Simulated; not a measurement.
# Molecular dynamics of Cu$_{3}$As$_{4}$O$_{14}$, charge -1

Input file:

```yaml
crystal:
  lattice:
    - [1.850011, 4.162677, 4.616233]
    - [1.850011, -4.162677, 4.616233]
    - [7.27217, 0.0, 0.0]
  atoms:
    - { symbol: Cu, position: [0.4351404, 0.0648596, 0.25] }
    - { symbol: Cu, position: [0.0648596, 0.4351404, 0.25] }
    - { symbol: As, position: [0.0481456, 0.0481456, 0.7447328] }
    - { symbol: As, position: [0.4518544, 0.4518544, 0.7552672] }
    - { symbol: O, position: [0.3115268, 0.9740674, 0.6489382] }
    - { symbol: O, position: [0.5259326, 0.1884732, 0.8510618] }
    - { symbol: O, position: [0.1884732, 0.5259326, 0.8510618] }
    - { symbol: O, position: [0.9740674, 0.3115268, 0.6489382] }
    - { symbol: O, position: [0.0, 0.0, 0.0] }
    - { symbol: O, position: [0.3846567, 0.3846567, 0.2140197] }
    - { symbol: O, position: [0.1153433, 0.1153433, 0.2859803] }
    - { symbol: Cu, position: [0.9351404, 0.5648596, 0.75] }
    - { symbol: As, position: [0.5481456, 0.5481456, 0.2447328] }
    - { symbol: As, position: [0.9518544, 0.9518544, 0.2552672] }
    - { symbol: O, position: [0.8115268, 0.4740674, 0.1489382] }
    - { symbol: O, position: [0.0259326, 0.6884732, 0.3510618] }
    - { symbol: O, position: [0.6884732, 0.0259326, 0.3510618] }
    - { symbol: O, position: [0.4740674, 0.8115268, 0.1489382] }
    - { symbol: O, position: [0.5, 0.5, 0.5] }
    - { symbol: O, position: [0.8846567, 0.8846567, 0.7140197] }
    - { symbol: O, position: [0.6153433, 0.6153433, 0.7859803] }
total_charge: -1
basis:
  ecutwfc: 420.0
kpoints:
  mp_grid: { grid: [2, 2, 1] }
hamiltonian:
  xc: pbe
  dispersion: d3bj
scf:
  occupations: { method: fermi_dirac, width: 0.05 }
  lower_state_search: "off"
  convergence: { dr2_threshold: 0.1 }
  max_iter: 97
md:
  timestep: 1
  n_steps: 200
  ensemble: nvt_langevin
  temperature: 1500.0
  initial_velocities: maxwell_boltzmann
  seed: 47444
  friction: 0.005
```

Command:

```bash
$ dft run input.yaml --threads 1 --pin off --max-ram 3072MiB --backend cpu --events-out ev --progress --plain --runs-dir out
```

It starts from an unrelaxed structure (largest force component 2.13 eV/Å).

Output, in part (warnings, step lines):

```
WARN: F and its Harris–Foulkes estimate disagree by 4.72e-2 eV at the final density (on a DFT+U run the figure also counts the on-site term, by absolute value) — the energy may not be reliable. Consider tightening scf.convergence.
WARN: F and its Harris–Foulkes estimate disagree by 2.43e-2 eV at the final density (on a DFT+U run the figure also counts the on-site term, by absolute value) — the energy may not be reliable. Consider tightening scf.convergence.
WARN: F and its Harris–Foulkes estimate disagree by 5.11e-2 eV at the final density (on a DFT+U run the figure also counts the on-site term, by absolute value) — the energy may not be reliable. Consider tightening scf.convergence.
WARN: F and its Harris–Foulkes estimate disagree by 6.94e-2 eV at the final density (on a DFT+U run the figure also counts the on-site term, by absolute value) — the energy may not be reliable. Consider tightening scf.convergence.
WARN: F and its Harris–Foulkes estimate disagree by 1.12e-2 eV at the final density (on a DFT+U run the figure also counts the on-site term, by absolute value) — the energy may not be reliable. Consider tightening scf.convergence.
WARN: F and its Harris–Foulkes estimate disagree by 8.65e-2 eV at the final density (on a DFT+U run the figure also counts the on-site term, by absolute value) — the energy may not be reliable. Consider tightening scf.convergence.
md step     0: t =     0.00 fs  T =  1428.6 K  F+E_penalty+E_count = -47223.26888662 eV  E_kin = 3.877800 eV  (11 SCF iters)
md step     1: t =     1.00 fs  T =  1408.6 K  F+E_penalty+E_count = -47223.29570929 eV  E_kin = 3.823477 eV  (2 SCF iters)
md step     2: t =     2.00 fs  T =  1413.9 K  F+E_penalty+E_count = -47223.24986575 eV  E_kin = 3.837985 eV  (2 SCF iters)
md step     3: t =     3.00 fs  T =  1419.3 K  F+E_penalty+E_count = -47223.17810042 eV  E_kin = 3.852746 eV  (2 SCF iters)
md step     4: t =     4.00 fs  T =  1424.9 K  F+E_penalty+E_count = -47223.15964319 eV  E_kin = 3.867899 eV  (4 SCF iters)
md step     5: t =     5.00 fs  T =  1426.0 K  F+E_penalty+E_count = -47223.04967425 eV  E_kin = 3.870888 eV  (2 SCF iters)
md step     6: t =     6.00 fs  T =  1373.6 K  F+E_penalty+E_count = -47222.92621853 eV  E_kin = 3.728452 eV  (2 SCF iters)
md step     7: t =     7.00 fs  T =  1402.1 K  F+E_penalty+E_count = -47222.73478713 eV  E_kin = 3.805914 eV  (2 SCF iters)
[... lines left out ...]
md step   199: t =   199.00 fs  T =  1228.6 K  F+E_penalty+E_count = -47220.20339153 eV  E_kin = 3.335081 eV  (2 SCF iters)
md step   200: t =   200.00 fs  T =  1205.7 K  F+E_penalty+E_count = -47220.09190591 eV  E_kin = 3.272820 eV  (2 SCF iters)
```

The steps, from the saved trajectory:

```json
{"time (fs)": "0.0", "T (K)": "1429", "potential energy less start (eV)": "0.000"}
{"time (fs)": "6.0", "T (K)": "1374", "potential energy less start (eV)": "0.343"}
{"time (fs)": "12.0", "T (K)": "1222", "potential energy less start (eV)": "1.076"}
{"time (fs)": "18.0", "T (K)": "1293", "potential energy less start (eV)": "1.315"}
{"time (fs)": "24.0", "T (K)": "1110", "potential energy less start (eV)": "1.729"}
{"time (fs)": "30.0", "T (K)": "760", "potential energy less start (eV)": "2.453"}
{"time (fs)": "36.0", "T (K)": "939", "potential energy less start (eV)": "2.426"}
{"time (fs)": "42.0", "T (K)": "1053", "potential energy less start (eV)": "1.928"}
{"time (fs)": "48.0", "T (K)": "1109", "potential energy less start (eV)": "1.991"}
{"time (fs)": "54.0", "T (K)": "1068", "potential energy less start (eV)": "2.221"}
{"time (fs)": "60.0", "T (K)": "1247", "potential energy less start (eV)": "1.646"}
{"time (fs)": "66.0", "T (K)": "1364", "potential energy less start (eV)": "1.466"}
{"time (fs)": "72.0", "T (K)": "1192", "potential energy less start (eV)": "2.092"}
{"time (fs)": "78.0", "T (K)": "1309", "potential energy less start (eV)": "1.929"}
{"time (fs)": "84.0", "T (K)": "1470", "potential energy less start (eV)": "1.838"}
{"time (fs)": "90.0", "T (K)": "1378", "potential energy less start (eV)": "2.206"}
{"time (fs)": "96.0", "T (K)": "1061", "potential energy less start (eV)": "2.809"}
{"time (fs)": "102.0", "T (K)": "946", "potential energy less start (eV)": "2.946"}
{"time (fs)": "108.0", "T (K)": "1188", "potential energy less start (eV)": "2.710"}
{"time (fs)": "114.0", "T (K)": "1164", "potential energy less start (eV)": "2.896"}
{"time (fs)": "120.0", "T (K)": "1336", "potential energy less start (eV)": "2.531"}
{"time (fs)": "126.0", "T (K)": "1353", "potential energy less start (eV)": "2.389"}
{"time (fs)": "132.0", "T (K)": "1217", "potential energy less start (eV)": "2.797"}
{"time (fs)": "138.0", "T (K)": "1176", "potential energy less start (eV)": "2.832"}
{"time (fs)": "144.0", "T (K)": "1256", "potential energy less start (eV)": "2.668"}
{"time (fs)": "150.0", "T (K)": "1351", "potential energy less start (eV)": "2.429"}
{"time (fs)": "156.0", "T (K)": "1388", "potential energy less start (eV)": "2.221"}
{"time (fs)": "162.0", "T (K)": "1362", "potential energy less start (eV)": "2.403"}
{"time (fs)": "168.0", "T (K)": "1402", "potential energy less start (eV)": "2.287"}
{"time (fs)": "174.0", "T (K)": "1343", "potential energy less start (eV)": "2.567"}
{"time (fs)": "180.0", "T (K)": "1249", "potential energy less start (eV)": "2.997"}
{"time (fs)": "186.0", "T (K)": "1144", "potential energy less start (eV)": "3.245"}
{"time (fs)": "192.0", "T (K)": "1261", "potential energy less start (eV)": "2.981"}
{"time (fs)": "198.0", "T (K)": "1321", "potential energy less start (eV)": "2.944"}
```

The run went to its last step. The mean temperature of the second half is 16 % below the set value. A run of 0.2 ps of so small a system gives no equilibrium averages. The SCF threshold is loose, so the forces are noisy. Limits of this set-up: coarse k mesh, charged cell in a uniform background, uncorrected.

Mean squared displacements from the first frame to the last, about the centre of mass: Cu 0.07 Å², As 0.11 Å², O 0.60 Å².

Last frame:

```xyz
21
Lattice="1.8500 4.1627 4.6162 1.8500 -4.1627 4.6162 7.2722 0.0000 0.0000" Properties=species:S:1:pos:R:3
Cu 2.681 1.490 2.353
Cu 2.730 -1.457 2.419
As 5.463 0.235 0.528
As 7.133 -0.123 4.313
O 6.553 -2.745 6.088
O 7.931 0.465 3.127
O 6.316 -1.568 4.181
O 7.520 2.925 6.046
O -0.076 0.604 -0.239
O 3.388 0.190 3.549
O 2.668 0.049 0.833
Cu 7.994 1.314 7.344
As 4.181 0.300 5.131
As 5.157 -0.104 8.643
O 3.519 1.241 6.337
O 3.775 -3.277 2.764
O 2.827 2.406 4.055
O 3.893 -1.353 5.580
O 5.665 0.985 4.590
O 8.486 -0.185 8.398
O 7.883 0.028 5.911
```

Time of the run: 11 min on 1 thread of Arm Neoverse V2 (shared host), peak memory 0.68 GiB.
